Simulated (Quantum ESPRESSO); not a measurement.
BeB2: single point with PBEsol

Crystal: BeB2.

```
CELL_PARAMETERS angstrom
2.76203 0.00000 0.00000
0.00000 3.92954 0.00000
-2.03473 0.00000 3.44332
ATOMIC_POSITIONS crystal
Be 0.50000 0.00000 0.50000
Be 0.50000 0.50000 0.00000
B 0.33156 0.11391 0.82051
B 0.33156 0.38609 0.32051
B 0.66844 0.88609 0.17949
B 0.66844 0.61391 0.67949
```

The cell was built by a generator and needn't be a form met in nature.

* Program: Quantum ESPRESSO 7.5
* Task: single point
* Functional: PBEsol
* Potentials or basis: JTH 2.0 LDA
* Cutoff: 490 eV
* Density cutoff: 2939 eV
* k mesh: 11 × 7 × 8
* Occupations: tetrahedra_opt
* Spin: no spin polarisation
* Mixing beta: 0.5
* Most SCF iterations: 120
* SCF threshold: 1e-06 Ry

```yaml
Pressure: 82.1 GPa
Largest_force: 4.393 eV/Å
Band_gap_on_the_k_mesh: none (metal or under the smearing width)
```

Forces in eV/Å, atoms in the order of the input:
```
Be   0.000  0.000  0.000
Be   0.000  0.000  0.000
B   -3.633 -0.923 -2.291
B   -3.633  0.923 -2.291
B    3.633  0.923  2.291
B    3.633 -0.923  2.291
```

Stress tensor (GPa, compression positive):
```
 72.44   0.00 -50.86
  0.00  93.14   0.00
-50.86   0.00  80.84
```

Levels at points of the mesh, in eV from the Fermi level:
| k point | band 8 | band 9 | band 10 | band 11 | band 12 | band 13 |
| --- | --- | --- | --- | --- | --- | --- |
| (0.00, 0.00, 0.00) | -1.85 | -0.45 | 0.24 | 0.46 | 2.85 | 4.51 |
| (0.00, 0.00, -0.50) | -4.14 | -0.04 | -0.04 | 2.74 | 2.74 | 4.84 |

It took 22 s on 1 thread of Intel(R) Xeon(R) Platinum 8488C (Sapphire Rapids), on a shared host, peak memory 0.09 GiB.

Caveat: the potentials were made for another functional, which shifts forces and pressure; the cutoff is low for these files, which shifts pressure and relaxed volume; the pressure on the cell as given is tens of GPa.
